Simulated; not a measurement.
# ZnGe2N3: a trial structure relaxed, part 3 of 3

The task: take a trial cell of ZnGe2N3 to zero force and stress.

DFT PBE, scalar-relativistic, plane waves, PAW. Earlier steps stand in the parts before.

## 5. Relaxation on the finer mesh

The end of the coarse run is made exact in the group found at a tolerance of 0.06 Å and reduced to its primitive cell.

File input.yaml:

```yaml
crystal:
  lattice:
    - [5.9988012779, 0.0, 0.0]
    - [-2.9994006389, 5.1951142989, 0.0]
    - [0.0, 0.0, 3.6721480862]
  atoms:
    - { symbol: Zn, position: [0.0, 0.0, 0.0] }
    - { symbol: Ge, position: [0.3333333333, 0.6666666667, 0.5] }
    - { symbol: Ge, position: [0.6666666667, 0.3333333333, 0.5] }
    - { symbol: "N", position: [0.5, 0.0, 0.5] }
    - { symbol: "N", position: [0.0, 0.5, 0.5] }
    - { symbol: "N", position: [0.5, 0.5, 0.5] }
basis:
  ecutwfc: 420
kpoints:
  mp_grid: { grid: [6, 6, 10] }
hamiltonian:
  xc: pbe
scf:
  occupations: { method: gaussian, width: 0.1 }
output:
  forces: true
  stress: true
  eigenvalues: true
relax:
  adjacent_minimum: "off"
  f_tol: 0.01
  max_steps: 80
  cell: { stress_tol: 0.05 }
```

On the command line:

```
dft run input.yaml --threads 1 --pin off --max-ram 2560MiB --backend cpu --events-out ev --progress --plain --runs-dir out
```

Log:

```text
Warning: RAYON_NUM_THREADS=1 ignored (pool sized by the plan → 1); use --threads N
Engine: dft, x86_64-unknown-linux-gnu
Pseudopotentials: kind: paw
Pseudopotential: Zn, paw, valence charge 12, recommended cutoff 420 eV (normal), Zn.paw
Pseudopotential: Ge, paw, valence charge 14, recommended cutoff 420 eV (normal), Ge.paw
Pseudopotential: N, paw, valence charge 5, recommended cutoff 420 eV (normal), N.paw
Functional definition: PBE
  parameter kappa = 0.804
  parameter beta = 0.06672455060314922
  exchange = pbe_x(kappa = kappa, mu = beta*pi^2/3)
  correlation = pbe_c(beta = beta)
Crystal: 6 atoms, lattice volume = 114.441 Å³
Basis set: ecut = 420 eV, 2263 PW (Γ), exchange–correlation on 90×90×50 points (8 copies of the dense FFT grid, shifted against one another)
Bands: 34, of which v1, the nominal top of the filled ones, is band 28 counted from 1 (27 counted from 0)
Symmetry: 24 space group operations
Space group: P6/mmm (ITA 191), of the structure as read, at distance tolerance 4.9e-5 Å
k-points: 42 of 360
Non-local potential: Zn, projectors of the file, l = 0: 2, l = 1: 2, l = 2: 3, l = 3: 1
Non-local potential: Ge, projectors of the file, l = 0: 2, l = 1: 2, l = 2: 3, l = 3: 1
Non-local potential: N, projectors of the file, l = 0: 2, l = 1: 2, l = 2: 1
PAW form: soft (Blöchl's): semilocal exchange-correlation on the pseudo side does not see the compensation charge
PAW one-centre angular grid: Zn, 590 points (default); XC on 64 Gauss nodes
PAW one-centre angular grid: Ge, 590 points (default); XC on 64 Gauss nodes
PAW one-centre angular grid: N, 110 points (default); XC on 64 Gauss nodes
Initial density: superposition of atomic densities (neutral atoms: chi_scale 0, normalization atom), corrected by the library's trained network
Initial wavefunctions: pseudopotential atomic-orbital guess
Functional: x = pbe(κ = 0.804, μ = 0.2195149727645171), c = pbe(β = 0.06672455060314922)
SCF iter   1: F=—  HF=-13054.525302 eV  |F-HF|=—  |Δ(HF+E_count)|=         —  Δρ=8.48e-3  dr2=1.82e-1  ethr=1.77e-3  ⟨swp⟩=5.9  Hψ=5988  notcnv=0
preconditioner: auto → LDOS  [metal: Δε(μ)=0.023 eV  Ē_g=16.794 eV  σ=0.100 eV  W_gap=0.13  n_scr=26 (ndim 8)  ℏωp=25.7 eV  f_vac=0.037  D(μ)=6.47/eV (n_scr^D=56)  β→1.0]
SCF iter   2: F=—  HF=-13054.501922 eV  |F-HF|=—  |Δ(HF+E_count)|=   2.34e-2  Δρ=5.54e-3  dr2=9.16e-2  ethr=3.32e-4  ⟨swp⟩=2.0  Hψ=1900  notcnv=0  defer=22
SCF iter   3: F=—  HF=-13054.496898 eV  |F-HF|=—  |Δ(HF+E_count)|=   5.02e-3  Δρ=2.95e-3  dr2=1.29e-2  ethr=1.67e-4  ⟨swp⟩=2.6  Hψ=2480  notcnv=0  defer=22
SCF iter   4: F=—  HF=-13054.493654 eV  |F-HF|=—  |Δ(HF+E_count)|=   3.24e-3  Δρ=1.11e-3  dr2=2.31e-3  ethr=2.34e-5  ⟨swp⟩=2.0  Hψ=2570  notcnv=0  defer=22
SCF iter   5: F=—  HF=-13054.493090 eV  |F-HF|=—  |Δ(HF+E_count)|=   5.64e-4  Δρ=3.46e-4  dr2=6.72e-5  ethr=4.20e-6  ⟨swp⟩=2.0  Hψ=2413  notcnv=0  defer=22
SCF iter   6: F=—  HF=-13054.493113 eV  |F-HF|=—  |Δ(HF+E_count)|=   2.32e-5  Δρ=1.38e-4  dr2=2.95e-5  ethr=1.22e-7  ⟨swp⟩=2.0  Hψ=2258  notcnv=0  defer=43
SCF iter   7: F=—  HF=-13054.493115 eV  |F-HF|=—  |Δ(HF+E_count)|=   2.46e-6  Δρ=3.40e-5  dr2=1.27e-6  ethr=5.36e-8  ⟨swp⟩=2.0  Hψ=1845  notcnv=0  defer=43
SCF iter   8: F=—  HF=-13054.493118 eV  |F-HF|=—  |Δ(HF+E_count)|=   2.61e-6  Δρ=9.33e-6  dr2=1.06e-7  ethr=2.31e-9  ⟨swp⟩=2.0  Hψ=2367  notcnv=0  defer=43
SCF iter   9: F=-13054.493118 eV  HF=-13054.493118 eV  |F-HF|=3.55e-10  |Δ(HF+E_count)|=   1.14e-7  Δρ=1.82e-6  dr2=4.84e-9  ethr=1.82e-10  ⟨swp⟩=8.7  Hψ=5362  notcnv=0
SCF 1 converged in 9 iterations: F = -13054.493118 eV  dr2 = 4.84e-9
relax step   1: F+E_penalty+E_count = -13054.49311805 eV  Δ(F+E_penalty+E_count) = +0.000e0 eV  max|allowed force component| = 1.927e-16 eV/Å  Δτ_max = 0.0000 Å  P = +0.023 GPa  Ω = 114.441 Å³  (9 SCF iters, dr2 threshold 1.00e-7 eV, accepted)
Crystal: 6 atoms, lattice volume = 114.588 Å³
Initial density: handed on by an earlier stage of this run
Initial wavefunctions: those handed on with the density
iter 1 solved again at ethr=2.27e-7 eV; its pass at ethr=3.10e-3 eV (dr2=1.25e-4 eV) is discarded
SCF iter   1: F=—  HF=-13054.492882 eV  |F-HF|=—  |Δ(HF+E_count)|=         —  Δρ=2.27e-4  dr2=1.07e-4  ethr=2.27e-7  ⟨swp⟩=2.0  Hψ=6496  notcnv=0
preconditioner: auto → LDOS  [metal: Δε(μ)=0.009 eV  Ē_g=16.732 eV  σ=0.100 eV  W_gap=0.05  n_scr=26 (ndim 8)  ℏωp=25.7 eV  f_vac=0.018  D(μ)=7.37/eV (n_scr^D=68)  β→1.0]
SCF iter   2: F=—  HF=-13054.492876 eV  |F-HF|=—  |Δ(HF+E_count)|=   5.84e-6  Δρ=1.09e-4  dr2=3.42e-5  ethr=1.95e-7  ⟨swp⟩=1.0  Hψ=1428  notcnv=0
SCF iter   3: F=—  HF=-13054.492896 eV  |F-HF|=—  |Δ(HF+E_count)|=   1.98e-5  Δρ=1.27e-4  dr2=9.90e-6  ethr=6.22e-8  ⟨swp⟩=2.3  Hψ=2252  notcnv=0
SCF iter   4: F=—  HF=-13054.492890 eV  |F-HF|=—  |Δ(HF+E_count)|=   6.02e-6  Δρ=4.59e-5  dr2=6.18e-6  ethr=1.80e-8  ⟨swp⟩=2.0  Hψ=2463  notcnv=0
SCF iter   5: F=—  HF=-13054.492889 eV  |F-HF|=—  |Δ(HF+E_count)|=   6.95e-7  Δρ=1.06e-5  dr2=3.11e-7  ethr=1.12e-8  ⟨swp⟩=2.0  Hψ=1718  notcnv=0
SCF iter   6: F=—  HF=-13054.492889 eV  |F-HF|=—  |Δ(HF+E_count)|=   4.14e-8  Δρ=5.07e-6  dr2=5.08e-8  ethr=5.66e-10  ⟨swp⟩=2.0  Hψ=2129  notcnv=0
SCF iter   7: F=-13054.492889 eV  HF=-13054.492889 eV  |F-HF|=2.50e-9  |Δ(HF+E_count)|=   1.01e-9  Δρ=2.43e-6  dr2=7.52e-9  ethr=1.52e-11  ⟨swp⟩=2.9  Hψ=5827  notcnv=0
SCF 2 converged in 7 iterations: F = -13054.492889 eV  dr2 = 7.52e-9
relax step   2: F+E_penalty+E_count = -13054.49288906 eV  Δ(F+E_penalty+E_count) = +2.290e-4 eV  max|allowed force component| = 1.650e-16 eV/Å  Δτ_max = 0.0000 Å  P = +0.015 GPa  Ω = 114.588 Å³  energy of the carried Pulay correction = -2.730e-4 eV  (7 SCF iters, dr2 threshold 8.35e-9 eV, accepted)
Crystal: 6 atoms, lattice volume = 114.863 Å³
iter 1 solved again at ethr=7.87e-7 eV; its pass at ethr=3.10e-3 eV (dr2=4.33e-4 eV) is discarded
SCF iter   1: F=—  HF=-13054.492424 eV  |F-HF|=—  |Δ(HF+E_count)|=         —  Δρ=4.20e-4  dr2=3.70e-4  ethr=7.87e-7  ⟨swp⟩=2.0  Hψ=6490  notcnv=0
preconditioner: auto → LDOS  [metal: Δε(μ)=0.005 eV  Ē_g=16.722 eV  σ=0.100 eV  W_gap=0.03  n_scr=26 (ndim 8)  ℏωp=25.7 eV  f_vac=0.019  D(μ)=7.38/eV (n_scr^D=70)  β→1.0]
SCF iter   2: F=—  HF=-13054.492400 eV  |F-HF|=—  |Δ(HF+E_count)|=   2.39e-5  Δρ=2.03e-4  dr2=1.20e-4  ethr=6.73e-7  ⟨swp⟩=1.0  Hψ=1428  notcnv=0
SCF iter   3: F=—  HF=-13054.492407 eV  |F-HF|=—  |Δ(HF+E_count)|=   6.95e-6  Δρ=2.40e-4  dr2=3.54e-5  ethr=2.18e-7  ⟨swp⟩=2.2  Hψ=2129  notcnv=0
SCF iter   4: F=—  HF=-13054.492412 eV  |F-HF|=—  |Δ(HF+E_count)|=   5.12e-6  Δρ=7.73e-5  dr2=2.01e-5  ethr=6.43e-8  ⟨swp⟩=2.2  Hψ=2580  notcnv=0
SCF iter   5: F=—  HF=-13054.492411 eV  |F-HF|=—  |Δ(HF+E_count)|=   1.29e-6  Δρ=1.84e-5  dr2=7.19e-7  ethr=3.65e-8  ⟨swp⟩=1.1  Hψ=1434  notcnv=0
SCF iter   6: F=—  HF=-13054.492412 eV  |F-HF|=—  |Δ(HF+E_count)|=   5.05e-7  Δρ=8.93e-6  dr2=1.38e-7  ethr=1.31e-9  ⟨swp⟩=2.5  Hψ=2540  notcnv=0
SCF iter   7: F=—  HF=-13054.492412 eV  |F-HF|=—  |Δ(HF+E_count)|=   1.07e-8  Δρ=4.37e-6  dr2=2.30e-8  ethr=2.50e-10  ⟨swp⟩=2.0  Hψ=2583  notcnv=0
SCF iter   8: F=—  HF=-13054.492412 eV  |F-HF|=—  |Δ(HF+E_count)|=   1.45e-8  Δρ=7.92e-7  dr2=6.18e-10  ethr=4.18e-11  ⟨swp⟩=3.0  Hψ=2670  notcnv=0
SCF iter   9: F=-13054.492412 eV  HF=-13054.492412 eV  |F-HF|=3.82e-11  |Δ(HF+E_count)|=  9.73e-10  Δρ=2.11e-7  dr2=4.70e-11  ethr=1.00e-12  ⟨swp⟩=2.9  Hψ=6036  notcnv=0
SCF 3 converged in 9 iterations: F = -13054.492412 eV  dr2 = 4.70e-11
relax step   3: F+E_penalty+E_count = -13054.49241165 eV  Δ(F+E_penalty+E_count) = +4.774e-4 eV  max|allowed force component| = 1.651e-16 eV/Å  Δτ_max = 0.0000 Å  P = -0.000 GPa  Ω = 114.863 Å³  energy of the carried Pulay correction = -7.828e-4 eV  (9 SCF iters, accepted)
Initial wavefunctions: pseudopotential atomic-orbital guess (no wavefunctions were taken with the density)
iter 1 solved again at ethr=3.00e-8 eV; its pass at ethr=3.10e-3 eV (dr2=1.65e-5 eV) is discarded
SCF iter   1: F=—  HF=-13054.492680 eV  |F-HF|=—  |Δ(HF+E_count)|=         —  Δρ=1.32e-4  dr2=5.41e-7  ethr=3.00e-8  ⟨swp⟩=3.0  Hψ=9792  notcnv=0
preconditioner: auto → LDOS  [metal: Δε(μ)=0.003 eV  Ē_g=16.729 eV  σ=0.100 eV  W_gap=0.02  n_scr=26 (ndim 8)  ℏωp=25.7 eV  f_vac=0.019  D(μ)=7.40/eV (n_scr^D=70)  β→1.0]
SCF iter   2: F=—  HF=-13054.493246 eV  |F-HF|=—  |Δ(HF+E_count)|=   5.65e-4  Δρ=9.40e-6  dr2=1.27e-7  ethr=9.84e-10  ⟨swp⟩=2.0  Hψ=2174  notcnv=0
SCF iter   3: F=—  HF=-13054.493246 eV  |F-HF|=—  |Δ(HF+E_count)|=   4.51e-8  Δρ=6.08e-6  dr2=2.42e-8  ethr=2.31e-10  ⟨swp⟩=2.4  Hψ=2347  notcnv=0
SCF iter   4: F=—  HF=-13054.493246 eV  |F-HF|=—  |Δ(HF+E_count)|=   2.42e-8  Δρ=2.12e-6  dr2=6.73e-9  ethr=4.40e-11  ⟨swp⟩=2.0  Hψ=1979  notcnv=0
SCF iter   5: F=—  HF=-13054.493246 eV  |F-HF|=—  |Δ(HF+E_count)|=   2.12e-9  Δρ=1.37e-6  dr2=3.96e-9  ethr=1.22e-11  ⟨swp⟩=2.0  Hψ=2384  notcnv=0
SCF iter   6: F=—  HF=-13054.493246 eV  |F-HF|=—  |Δ(HF+E_count)|=  2.29e-10  Δρ=5.46e-7  dr2=8.32e-10  ethr=7.20e-12  ⟨swp⟩=1.8  Hψ=2248  notcnv=0
SCF iter   7: F=—  HF=-13054.493246 eV  |F-HF|=—  |Δ(HF+E_count)|=  1.53e-10  Δρ=1.79e-7  dr2=9.07e-11  ethr=1.51e-12  ⟨swp⟩=2.0  Hψ=1663  notcnv=0
SCF iter   8: F=-13054.493246 eV  HF=-13054.493246 eV  |F-HF|=2.55e-11  |Δ(HF+E_count)|=  1.46e-11  Δρ=6.27e-8  dr2=7.38e-12  ethr=1.00e-12  ⟨swp⟩=4.0  Hψ=4315  notcnv=0
SCF 4 converged in 8 iterations: F = -13054.493246 eV  dr2 = 7.38e-12
relax step   4: F+E_penalty+E_count = -13054.49324585 eV  Δ(F+E_penalty+E_count) = -8.342e-4 eV  max|allowed force component| = 1.651e-16 eV/Å  Δτ_max = 0.0000 Å  P = +0.010 GPa  Ω = 114.863 Å³  stress off target by 1.93e-2 GPa  SCF on the basis re-selected at this cell (its energy is not comparable with the rows above)  (8 SCF iters)
basis re-selected at this cell: Δ(F+E_penalty+E_count) = -8.342e-4 eV, ΔP = +0.010 GPa vs the last step (what re-selecting the basis moved, of the pressure what is left beyond the Pulay correction that the steps carried, after the strain that the cell walked since its last selection, with what the two solves' SCF thresholds leave and, on support functions, any second-order correction that the steps lacked; it is no measure of the basis error at this ecutwfc). This SCF's stress stands 1.93e-2 GPa from its target on what of the cell is left free (relax.cell.stress_tol is 5.00e-2 GPa) and its largest allowed force component is 1.65e-16 eV/Å (relax.f_tol is 1.00e-2 eV/Å): within both
SCF converged after 8 iterations
Free energy (F): -13054.493246 eV
Harris-Foulkes:  -13054.493246 eV  (|F-HF|=2.55e-11)
Internal energy: -13054.456231 eV  (E = F + TS)
E sigma→0 (E₀):  -13054.474739 eV
Entropy (-TS):   -0.037014 eV (-6.169 meV/atom)
Fermi energy:    4.069761 eV
--- Per-component energies (eV) ---
  E_band       = -471.416999
  E_kinetic    = 737.554258
  E_local      = -8417.432717  (includes V_loc(G=0)·N_el)
  E_nonlocal   = 1601.388442
  E_hartree    = 3551.723686
  E_xc         = -459.241296
  E_vxc        = -397.809578  (∫ρ·V_xc dr)
  E_paw        = -6260.638357  (= ΣΔE_a)
  E_vpaw       = -1098.565439  (= ΣTr[D̂ρ^β])
  E_aug_tail   = 0.000672  (compensation charges beyond the density's cutoff)
  E_ewald      = -3807.810919
  E_smearing   = -0.037014  (= −TS)
  E_closure    = 0.000000  (closes the sum)
  Σ components = -13054.493246   (vs F -13054.493246, Δ=0.00e0)
--- Forces (eV/Å), atoms counted from 1 ---
  atom   1  Zn     0.00000000     0.00000000     0.00000000
  atom   2  Ge     0.00000000     0.00000000    -0.00000000
  atom   3  Ge    -0.00000000    -0.00000000     0.00000000
  atom   4  N      0.00000000     0.00000000     0.00000000
  atom   5  N      0.00000000    -0.00000000     0.00000000
  atom   6  N      0.00000000     0.00000000     0.00000000
  max |Σ_I F_I| component: 3.70e-17 eV/Å
--- Stress (GPa, compression-positive) ---
        0.005263       0.000000       0.000000
        0.000000       0.005263       0.000000
        0.000000       0.000000       0.019350
  P = ⅓ Tr σ = 0.0100 GPa (0.100 kbar)
--- Band table (eV; the first three rows and the last of 42) ---
  k-point 0: bands = ["-20.6530", "-20.6067", "-20.4313", "-20.4313", "-20.4307", "-20.4307", "-20.4152", "-20.4152", "-20.3805", "-20.3805", "-11.7629", "-9.3382", "-9.3382", "-6.4650", "-1.7338", "-1.6769", "-1.6769", "-1.6469", "-1.6469", "-1.2989", "-1.2989", "1.4355", "2.2433", "2.8077", "2.8077", "3.6472", "3.6472", "4.2209", "4.7445", "7.7225", "9.5560", "9.5560", "9.9102", "10.7589"]
  k-point 1: bands = ["-20.6522", "-20.6058", "-20.4317", "-20.4317", "-20.4305", "-20.4305", "-20.4155", "-20.4155", "-20.3805", "-20.3805", "-11.7435", "-9.3280", "-9.3280", "-6.4367", "-1.7236", "-1.6772", "-1.6772", "-1.6604", "-1.6604", "-1.2738", "-1.2738", "1.0854", "2.4949", "2.8360", "2.8360", "3.5475", "3.5475", "4.2288", "4.8971", "7.0610", "9.4851", "9.4851", "10.5984", "10.8873"]
  k-point 2: bands = ["-20.6503", "-20.6036", "-20.4326", "-20.4326", "-20.4303", "-20.4303", "-20.4162", "-20.4162", "-20.3804", "-20.3804", "-11.6920", "-9.3012", "-9.3012", "-6.3611", "-1.6981", "-1.6902", "-1.6902", "-1.6781", "-1.6781", "-1.2136", "-1.2136", "0.4779", "2.9126", "2.9126", "2.9351", "3.2992", "3.2992", "4.2484", "5.2552", "6.0055", "9.2828", "9.2828", "9.9656", "10.9396"]
  k-point 41: bands = ["-20.6245", "-20.6245", "-20.4450", "-20.4352", "-20.4263", "-20.4263", "-20.4174", "-20.4020", "-20.4020", "-20.3643", "-10.7180", "-10.7180", "-9.2698", "-3.4845", "-3.4845", "-1.6903", "-1.6903", "-1.6803", "-1.6803", "-1.6257", "-0.5928", "0.5252", "0.5252", "1.9415", "2.3324", "3.2051", "3.2051", "4.1751", "7.4200", "7.4200", "7.8713", "9.5805", "9.5805", "9.6744"]
--- Relaxed structure (3 steps of the walk, 3 accepted, 1 SCFs on fresh bases) ---
  F+E_penalty+E_count = -13054.49324585 eV   max|allowed force component| = 1.651e-16 eV/Å   (the final SCF, on the basis selected at the relaxed cell)
  cell:  # Å, volume = 114.8631 Å³
    - [5.9987385227148655, -2.8867340552160383e-11, 1.42778546017357e-33]
    - [-2.999369261332433, 5.195059951345843, 1.621715509306421e-33]
    - [8.740145576170347e-34, 1.650916386609954e-33, 3.6857852856009488]
  atoms:
    - { symbol: Zn, position: [1.8155997527148825e-35, 5.303347766825236e-35, -1.235413821472327e-83] }
    - { symbol: Ge, position: [0.33333333333333337, 0.6666666666666669, 0.5] }
    - { symbol: Ge, position: [0.6666666666666667, 0.33333333333333337, 0.5] }
    - { symbol: N, position: [0.49999999999999994, -1.5889291000299785e-34, 0.5] }
    - { symbol: N, position: [-1.5229631787679685e-34, 0.5, 0.5] }
    - { symbol: N, position: [0.5, 0.5000000000000001, 0.5] }
```

Wall time 24 s (1 thread of Intel Xeon 6975P-C (Granite Rapids), shared host); peak memory 0.52 GiB.

The steps of the relaxation:

| step | E - E(step 1) (eV/cell) | largest force component (eV/Å) | pressure (GPa) | volume (Å³) |
| --- | --- | --- | --- | --- |
| 1 | 0.0000 | 0.0000 | 0.02 | 114.44 |
| 2 | 0.0002 | 0.0000 | 0.01 | 114.59 |
| 3 | 0.0007 | 0.0000 | 0.00 | 114.86 |
| 4 | -0.0001 | 0.0000 | 0.01 | 114.86 |

Step 1 is the start. Step 4 repeats the geometry before it on a plane-wave basis chosen anew for that cell, so its energy need not be comparable with the rows above.

|  | before | after | change |
| --- | --- | --- | --- |
| a (Å) | 5.999 | 5.999 | 0.0 % |
| b (Å) | 5.999 | 5.999 | 0.0 % |
| c (Å) | 3.672 | 3.686 | +0.4 % |
| volume (Å³/atom) | 19.07 | 19.14 | +0.4 % |
| shortest distance (Å) | 1.732 | 1.732 | 0.0 % |
| space group (0.01 Å) | P6/mmm | P6/mmm | same |

The run keeps the 24 symmetry operations of the start, so it could not have lowered the symmetry.

## 6. Variant: mp_grid.grid [4, 4, 7], accuracy low, ecutwfc left out

File input.yaml:

```yaml
crystal:
  lattice:
    - [5.9987385227, 0.0, 0.0]
    - [-2.9993692613, 5.1950599513, 0.0]
    - [0.0, 0.0, 3.6857852856]
  atoms:
    - { symbol: Zn, position: [0.0, 0.0, 0.0] }
    - { symbol: Ge, position: [0.3333333333, 0.6666666667, 0.5] }
    - { symbol: Ge, position: [0.6666666667, 0.3333333333, 0.5] }
    - { symbol: "N", position: [0.5, 0.0, 0.5] }
    - { symbol: "N", position: [0.0, 0.5, 0.5] }
    - { symbol: "N", position: [0.5, 0.5, 0.5] }
kpoints:
  mp_grid: { grid: [4, 4, 7] }
hamiltonian:
  xc: pbe
scf:
  occupations: { method: gaussian, width: 0.1 }
output:
  forces: true
  eigenvalues: true
  stress: true
accuracy: low
```

On the command line:

```
dft run input.yaml --threads 1 --pin off --max-ram 2560MiB --backend cpu --events-out ev --progress --plain --runs-dir out
```

Log (excerpt; [...] marks lines left out):

```text
Warning: RAYON_NUM_THREADS=1 ignored (pool sized by the plan → 1); use --threads N
[...]
[... 5 set-up lines as earlier in the session ...]
[...]
Crystal: 6 atoms, lattice volume = 114.863 Å³
[...]
  atom   3  Ge     0.00000000     0.00000000     0.00000000
  atom   4  N      0.00000000     0.00000000     0.00000000
  atom   5  N      0.00000000    -0.00000000     0.00000000
  atom   6  N     -0.00000000    -0.00000000     0.00000000
[...]
--- Stress (GPa, compression-positive) ---
       -0.089531       0.000000      -0.000000
        0.000000      -0.089531      -0.000000
       -0.000000      -0.000000      -0.029596
  P = ⅓ Tr σ = -0.0696 GPa (-0.696 kbar)
--- Band table (eV; the first three rows and the last of 16) ---
[...]
```

Run time: 2.8 s. Hardware: 1 thread of Intel Xeon 6975P-C (Granite Rapids), shared host; peak memory 0.44 GiB.

```csv
run,ending,energy change,pressure (GPa),gap (eV),force (eV/Å),cycles,time
step 5,converged,0,0.0,0.00,0.00,-,24 s
variant,converged,+1.1 meV/atom,-0.1,0.00,0.00,9,2.8 s
```

Changing the k-point mesh and accuracy level moves the energy by +1.1 meV/atom.

## 7. What came out

What follows sums up all 3 parts. Changes of volume or cell count from the first structure of part 1.

| quantity | value |
| --- | --- |
| symmetry at the end (tolerance 0.05 Å) | space group P6/mmm (No. 191) |
| conventional cell | a = 5.999 Å, b = 5.999 Å, c = 3.686 Å, α = 90.00°, β = 90.00°, γ = 120.00° |
| volume | 19.14 Å³/atom |
| energy over the elements (uncorrected; H, N, O, F and Cl as molecules) | +1.09 eV/atom |
| gap on the mesh | none (metal) |

The space group P6/mmm (No. 191) is kept, and the volume per atom grows by 19.1 % from the first guess. The formation energy is positive, so the separate elements lie lower. No finished test with a distortion of lower symmetry is shown, so the end may be a saddle point. The final runs have no spin polarisation, so no magnetic state was tried and one may lie lower.
